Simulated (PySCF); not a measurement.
# C₉H₁₆B−: vibronic structure

Wanted: vibronic structure for C₉H₁₆B− (`[BH3-]C#CC(C)(C)CCC=C`).

Programs: PySCF 2.14.0, with routines of our own; each step states its level. All values are computed. Atoms count from 0.

## 1. The system as given

26 atoms, charge -1, multiplicity 1; geometry from: GFN2-xTB.

## 2. Vibronic structure: TDDFT PBE0/6-31+G*

Job settings and geometry (Å):

```
{"job": {"kind": "vib", "xc": "PBE0", "basis": "6-31+G*", "tda": false}, "charge": -1, "multiplicity": 1}
B      3.057117     2.427458    -0.047483
C      2.108934     1.197043    -0.299266
C      1.372514     0.257707    -0.482447
C      0.458720    -0.871725    -0.688120
C     -0.218151    -0.754244    -2.062122
C      1.244880    -2.192112    -0.639032
C     -0.601472    -0.893745     0.435248
C     -1.340280     0.440647     0.581267
C     -2.143006     0.480273     1.833450
C     -3.455412     0.628408     1.891713
H      3.395870     2.907617    -1.123893
H      2.449698     3.269173     0.608998
H      4.048215     2.055643     0.571345
H      0.534265    -0.803789    -2.847708
H     -0.732405     0.199448    -2.155050
H     -0.938162    -1.561792    -2.216154
H      2.005450    -2.202565    -1.417908
H      0.582797    -3.049118    -0.784576
H      1.745942    -2.297636     0.321690
H     -0.089657    -1.107422     1.378064
H     -1.322349    -1.700727     0.254929
H     -0.573350     1.223215     0.605182
H     -1.989079     0.613732    -0.279314
H     -1.574579     0.361241     2.748228
H     -4.051725     0.751121     1.000930
H     -3.995822     0.644765     2.825303
```

Method: TDDFT PBE0/6-31+G* vertical-gradient vibronic structure (displaced harmonic oscillators, Condon), gas phase.

Launch:

```
OMP_NUM_THREADS=1 python excited_run.py task.json out
```

One launch serves the whole session: the jobs run in the order shown.

Log:

```text
final grid: 91352 points
cycle   1  E = -376.7831210084  dE =  9.483e-01  |g| = 6.432e-01  |ddm| = 7.648e+01
cycle   2  E = -376.7529468932  dE =  3.017e-02  |g| = 7.365e-01  |ddm| = 1.089e+01
cycle   3  E = -376.9177694371  dE = -1.648e-01  |g| = 2.099e-01  |ddm| = 6.129e+00
cycle   4  E = -376.9282241513  dE = -1.045e-02  |g| = 5.338e-02  |ddm| = 5.952e-01
cycle   5  E = -376.9288957495  dE = -6.716e-04  |g| = 1.613e-02  |ddm| = 2.464e-01
cycle   6  E = -376.9289716518  dE = -7.590e-05  |g| = 3.865e-03  |ddm| = 8.070e-02
cycle   7  E = -376.9289751194  dE = -3.468e-06  |g| = 1.458e-03  |ddm| = 1.633e-02
cycle   8  E = -376.9289756737  dE = -5.543e-07  |g| = 2.299e-04  |ddm| = 5.170e-03
cycle   9  E = -376.9289756875  dE = -1.376e-08  |g| = 8.214e-05  |ddm| = 1.548e-03
cycle  10  E = -376.9289756894  dE = -1.870e-09  |g| = 9.502e-06  |ddm| = 3.818e-04
cycle  11  E = -376.9289756894  dE = -2.262e-11  |g| = 4.120e-06  |ddm| = 9.644e-05
converged SCF energy = -376.9289756894

Singlet excitations (eV, f): 4.062 (0.0053)  4.086 (0.0035)  4.131 (0.0232)  4.143 (0.0171)  4.301 (0.0064)  4.328 (0.0047)

State S1  4.0623 eV  f = 0.00528  H->L 0.77, H->L+2 0.13
  relaxed dipole 3.122 D, largest gradient of the excitation energy 0.0505 Eh/bohr
  mode    cm-1        S   lambda/meV  Raman
   39   1237.7    0.3429      52.6   0.800
   59   2293.2    0.1248      35.5   1.000
   23    864.0    0.2224      23.8   0.253
   43   1295.8    0.1001      16.1   0.256
   14    340.9    0.3309      14.0   0.059
   22    838.8    0.1248      13.0   0.134
   19    603.5    0.1548      11.6   0.086
   20    649.5    0.0780       6.3   0.050
   57   2071.0    0.0238       6.1   0.155
   40   1238.3    0.0384       5.9   0.090
   36   1166.8    0.0379       5.5   0.079
   37   1192.3    0.0342       5.1   0.074
  reorganisation energy 0.2280 eV, total S 2.489, 0-0 3.8343 eV
  absorption maximum 3.992 eV, width 0.374 eV

State S3  4.1306 eV  f = 0.02319  H->L+1 0.88, H->L 0.09
  relaxed dipole 11.343 D, largest gradient of the excitation energy 0.0705 Eh/bohr
  mode    cm-1        S   lambda/meV  Raman
   55   1708.6    0.3903      82.7   1.000
   39   1237.7    0.3704      56.8   0.498
   59   2293.2    0.1095      31.1   0.505
   23    864.0    0.2233      23.9   0.146
   43   1295.8    0.1160      18.6   0.171
   16    445.5    0.3137      17.3   0.055
   20    649.5    0.1930      15.5   0.071
   12    296.0    0.4195      15.4   0.032
   41   1245.6    0.0926      14.3   0.126
   14    340.9    0.3296      13.9   0.034
   44   1302.2    0.0848      13.7   0.126
    3     61.7    1.3437      10.3   0.004
  reorganisation energy 0.4200 eV, total S 7.222, 0-0 3.7107 eV
  absorption maximum 4.049 eV, width 0.590 eV

State S4  4.1427 eV  f = 0.01708  H-1->L+1 0.93
  relaxed dipole 11.231 D, largest gradient of the excitation energy 0.0721 Eh/bohr
  mode    cm-1        S   lambda/meV  Raman
   55   1708.6    0.4122      87.3   1.000
   39   1237.7    0.3978      61.0   0.506
   59   2293.2    0.1074      30.5   0.469
   23    864.0    0.2175      23.3   0.135
   43   1295.8    0.1297      20.8   0.181
   12    296.0    0.5462      20.0   0.040
    6    109.0    1.2972      17.5   0.013
   20    649.5    0.1819      14.6   0.064
   16    445.5    0.2510      13.9   0.041
   14    340.9    0.2995      12.7   0.029
   18    536.5    0.1841      12.2   0.044
   44   1302.2    0.0742      12.0   0.105
  reorganisation energy 0.4280 eV, total S 6.114, 0-0 3.7147 eV
  absorption maximum 4.061 eV, width 0.596 eV

State T1  4.0289 eV  f = 0.00000  H-1->L+1 0.42, H->L+1 0.40
  relaxed dipole 9.620 D, largest gradient of the excitation energy 0.0928 Eh/bohr
  mode    cm-1        S   lambda/meV  Raman
   55   1708.6    0.7153     151.5   1.000
   59   2293.2    0.0966      27.5   0.243
   40   1238.3    0.1782      27.4   0.131
    3     61.7    2.5128      19.2   0.005
   44   1302.2    0.1045      16.9   0.085
   20    649.5    0.1806      14.5   0.036
   24    864.2    0.1328      14.2   0.047
   41   1245.6    0.0807      12.5   0.060
   43   1295.8    0.0713      11.5   0.057
   14    340.9    0.2115       8.9   0.012
    5    101.9    0.6858       8.7   0.003
   16    445.5    0.1526       8.4   0.015
  reorganisation energy 0.4077 eV, total S 6.856, 0-0 3.6212 eV
  absorption maximum 3.907 eV, width 0.624 eV
```

Run time: 87 s. Hardware: 1 thread of Arm Neoverse V2, shared host; peak memory 1.2 GiB.

Orbitals, density, ELF and potential are computed afterwards from the orbital file.

Frontier orbitals at PBE0/6-31+G*, with the share of their density that lies nearest to each atom:

```
orbital  energy (eV)                                           lies on
   HOMO        -1.92                        C2 31 %; H12 22 %; C1 19 %
   LUMO         2.75  H25 27 %; H24 20 %; H15, H20, H23 about 9 % each
```

ELF in a plane through or near 8 of the atoms.

Ten even steps from ' ' (0.00) to '@' (1.00):
```
                                                        
                                                        
              ..##@@%%::                                
              --@@@@@@@@::                              
            ..==@@@@@@@@--                              
          --==..--@@##..            --++==--::::        
        ..--++  --++==..    ****....++####**%%%%==      
          ::----@@@@**++--  @@@@++++**%%**++@@@@++      
              ::##..==%%##  ##%%--%%****==::**==..      
              ::**%%**::**....##::++++==****==..        
              ::++##++==@@++++%%%%--    --==::          
                ::--==##::::%%++**--                    
                      ==**++::==%%@@==                  
                ==**==::::..    --##==                  
                **%%**::..                              
                ..--..                                  
                                                        
                                                        
                                                        
                                                        
```
The map spans 14.5 Å across and 11.9 Å up, centred on the molecule. Atoms in the plane (x, y in Å): B0 (-3.1, 2.3), C1 (-2.2, 1.1), C2 (-1.5, 0.1), C3 (-0.6, -1.1), C7 (1.4, 0.6), C9 (3.8, 1.2), H11 (-2.4, 3.3), H21 (0.6, 1.3).

On the surface of density 0.002 e/bohr³ the electrostatic potential runs from -5.62 to -1.50 V.

## 3. Vibronic structure: TDDFT CAM-B3LYP/def2-SVP

Job settings and geometry (Å):

```
{"job": {"kind": "vib", "xc": "CAM-B3LYP", "basis": "def2-SVP", "tda": false, "temperature": 200, "scf": {"max_cycle": 54}, "maxiter": 30}, "charge": -1, "multiplicity": 1}
B      3.974252     3.155695    -0.061728
C      2.741614     1.556156    -0.389046
C      1.784268     0.335019    -0.627181
C      0.596336    -1.133242    -0.894556
C     -0.283596    -0.980517    -2.680759
C      1.618344    -2.849746    -0.830742
C     -0.781914    -1.161868     0.565822
C     -1.742364     0.572841     0.755647
C     -2.785908     0.624355     2.383485
C     -4.492036     0.816930     2.459227
H      4.414631     3.779902    -1.461061
H      3.184607     4.249925     0.791697
H      5.262680     2.672336     0.742748
H      0.694544    -1.044926    -3.702020
H     -0.952126     0.259282    -2.801565
H     -1.219611    -2.030330    -2.881000
H      2.607085    -2.863334    -1.843280
H      0.757636    -3.963853    -1.019949
H      2.269725    -2.986927     0.418197
H     -0.116554    -1.439649     1.791483
H     -1.719054    -2.210945     0.331408
H     -0.745355     1.590180     0.786737
H     -2.585803     0.797852    -0.363108
H     -2.046953     0.469613     3.572696
H     -5.267243     0.976457     1.301209
H     -5.194569     0.838195     3.672894
```

Method: TDDFT CAM-B3LYP/def2-SVP vertical-gradient vibronic structure (displaced harmonic oscillators, Condon), gas phase.

Log:

```text
final grid: 91352 points
cycle   1  E = -375.5926872295  dE = -3.031e+00  |g| = 4.418e-01  |ddm| = 4.185e+00
cycle   2  E = -375.5174884650  dE =  7.520e-02  |g| = 7.341e-01  |ddm| = 1.199e+00
cycle   3  E = -375.6693813800  dE = -1.519e-01  |g| = 2.319e-01  |ddm| = 7.887e-01
cycle   4  E = -375.6798821172  dE = -1.050e-02  |g| = 1.367e-01  |ddm| = 2.574e-01
cycle   5  E = -375.6849529628  dE = -5.071e-03  |g| = 2.970e-02  |ddm| = 1.223e-01
cycle   6  E = -375.6852188281  dE = -2.659e-04  |g| = 1.234e-02  |ddm| = 3.671e-02
cycle   7  E = -375.6852656425  dE = -4.681e-05  |g| = 4.156e-03  |ddm| = 1.555e-02
cycle   8  E = -375.6852704201  dE = -4.778e-06  |g| = 2.302e-03  |ddm| = 5.554e-03
cycle   9  E = -375.6852719347  dE = -1.515e-06  |g| = 8.940e-04  |ddm| = 2.781e-03
cycle  10  E = -375.6852722050  dE = -2.703e-07  |g| = 2.701e-04  |ddm| = 1.088e-03
cycle  11  E = -375.6852722381  dE = -3.313e-08  |g| = 8.420e-05  |ddm| = 5.665e-04
cycle  12  E = -375.6852722393  dE = -1.215e-09  |g| = 8.749e-05  |ddm| = 2.046e-04
cycle  13  E = -375.6852722415  dE = -2.136e-09  |g| = 2.806e-05  |ddm| = 8.922e-05
cycle  14  E = -375.6852722418  dE = -3.234e-10  |g| = 1.324e-05  |ddm| = 5.967e-05
converged SCF energy = -375.6852722418

Singlet excitations (eV, f): 2.955 (0.0009)  2.987 (0.0098)  3.112 (0.0004)  3.377 (0.0083)  3.395 (0.0015)  3.614 (0.0222)

State S1  2.9554 eV  f = 0.00092  H->L 0.25, H->L+1 0.17, H->L+4 0.13
  relaxed dipole 10.188 D, largest gradient of the excitation energy 0.0632 Eh/bohr
  mode    cm-1        S   lambda/meV  Raman
   19    603.5    1.1642      87.1   0.722
   15    369.6    1.2540      57.5   0.292
    4     87.6    3.4684      37.7   0.045
   22    838.8    0.3521      36.6   0.422
    7    174.9    1.5535      33.7   0.081
   12    296.0    0.8955      32.9   0.134
   17    489.6    0.5368      32.6   0.219
   59   2293.2    0.1117      31.8   1.000
   18    536.5    0.3647      24.3   0.179
    5    101.9    1.6092      20.3   0.028
   14    340.9    0.4181      17.7   0.083
   43   1295.8    0.0810      13.0   0.232
  reorganisation energy 0.5198 eV, total S 13.186, 0-0 2.4356 eV
  absorption maximum 2.904 eV, width 0.484 eV

State S6  3.6136 eV  f = 0.02218  H-1->L 0.40, H->L+4 0.09, H->L 0.09
  relaxed dipole 10.291 D, largest gradient of the excitation energy 0.0582 Eh/bohr
  mode    cm-1        S   lambda/meV  Raman
   59   2293.2    0.1416      40.2   1.000
   55   1708.6    0.1235      26.2   0.484
   41   1245.6    0.1619      25.0   0.337
   19    603.5    0.2625      19.6   0.128
   43   1295.8    0.1186      19.0   0.267
    4     87.6    1.1295      12.3   0.012
    5    101.9    0.9418      11.9   0.013
   17    489.6    0.1650      10.0   0.053
   15    369.6    0.1930       8.8   0.035
   12    296.0    0.1786       6.6   0.021
    3     61.7    0.7193       5.5   0.004
   38   1204.5    0.0330       4.9   0.064
  reorganisation energy 0.2278 eV, total S 4.621, 0-0 3.3858 eV
  absorption maximum 3.448 eV, width 0.360 eV

State T1  1.3389 eV  f = 0.00000  H-4->L 0.85
  relaxed dipole 17.260 D, largest gradient of the excitation energy 0.1153 Eh/bohr
  mode    cm-1        S   lambda/meV  Raman
   55   1708.6    1.1366     240.8   1.000
   44   1302.2    0.0742      12.0   0.038
   48   1425.5    0.0449       7.9   0.027
   29    982.2    0.0248       3.0   0.007
   20    649.5    0.0264       2.1   0.003
   30   1004.0    0.0161       2.0   0.005
   71   3077.7    0.0052       2.0   0.015
   34   1092.1    0.0132       1.8   0.005
   42   1257.5    0.0112       1.7   0.005
   31   1012.2    0.0101       1.3   0.003
   41   1245.6    0.0081       1.2   0.004
   12    296.0    0.0325       1.2   0.001
  reorganisation energy 0.2840 eV, total S 1.479, 0-0 1.0550 eV
  absorption maximum 1.267 eV, width 0.450 eV
```

Wall time 1.7 min (1 thread of Arm Neoverse V2, shared host); peak memory 1.6 GiB.

The run ended normally, but its values are not to be used for the molecule: all coordinates were scaled by 1.3.

## 4. Results

| quantity | value |
| --- | --- |
| S1: vertical, reorganisation, 0-0, total S (step 2, TDDFT PBE0/6-31+G*, modes from GFN2-xTB) | 4.06, 0.23, 3.83 eV; 2.5 |
| S3: vertical, reorganisation, 0-0, total S (step 2, TDDFT PBE0/6-31+G*, modes from GFN2-xTB) | 4.13, 0.42, 3.71 eV; 7.2 |
| S4: vertical, reorganisation, 0-0, total S (step 2, TDDFT PBE0/6-31+G*, modes from GFN2-xTB) | 4.14, 0.43, 3.71 eV; 6.1 |
| runs | 0 failed, 1 ended on unsound input |

What this shows: Some states lie very close; unless symmetry makes them partners, their order is unsure. For an anion in the gas phase, states above the energy of detachment are held by the basis alone, so excitations and responses hang on it. The vibronic model keeps the ground-state modes (from xTB) and shifts them along the gradient alone, so it can miss much of the relaxation that a full optimisation finds.
